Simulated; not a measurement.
# HfRu: the cost of one run

Program: an electronic-structure code. Level of theory: DFT PBE, scalar-relativistic, plane waves, PAW. These are calculated values, not measurements.

## 1. The structure to begin with

It takes space group Pm-3m (No. 221, cubic). The conventional cell has a = 3.287 Å, b = 3.287 Å, c = 3.287 Å, α = 90.00°, β = 90.00°, γ = 90.00°. Hf (site symmetry m-3m) is surrounded by 8 Ir at 2.85 Å. Around Ir (site symmetry m-3m) lie 8 Hf at 2.85 Å.

As a file:

```xyz
2
Lattice="3.2868 0.0000 0.0000 0.0000 3.2868 0.0000 0.0000 0.0000 3.2868" Properties=species:S:1:pos:R:3 pbc="T T T"
Hf    0.0000    0.0000    0.0000
Ir    1.6434    1.6434    1.6434
```

It goes back to an entry of the Materials Project.

It is the result of an earlier relaxation at this level (volume 17.75 Å³/atom; gap on the mesh: none (metal)).

## 2. Swap Ir → Ru

The start of HfRu: fractional positions of relaxed HfIr, cell scaled by 1.011 to suit the new radii.

## 3. Quick check of gap, pressure and forces (HfRu)

Contents of input.yaml:

```yaml
crystal:
  lattice:
    - [3.3226241578, 0.0, 0.0]
    - [0.0, 3.3226241578, 0.0]
    - [0.0, 0.0, 3.3226241578]
  atoms:
    - { symbol: Hf, position: [0.0, 0.0, 0.0] }
    - { symbol: Ru, position: [0.5, 0.5, 0.5] }
basis:
  ecutwfc: 420
kpoints:
  mp_grid: { grid: [6, 6, 6] }
hamiltonian:
  xc: pbe
scf:
  occupations: { method: gaussian, width: 0.1 }
output:
  forces: true
  stress: true
  eigenvalues: true
```

Command:

```
> dft run input.yaml --threads 1 --pin off --max-ram 1331MiB --backend cpu --events-out ev --progress --plain --runs-dir out
```

**Question.** How long does this run take on 1 thread of an Arm CPU, shared host, and how much memory does it need?

About 1.5 s, with a peak of 0.3 GiB.
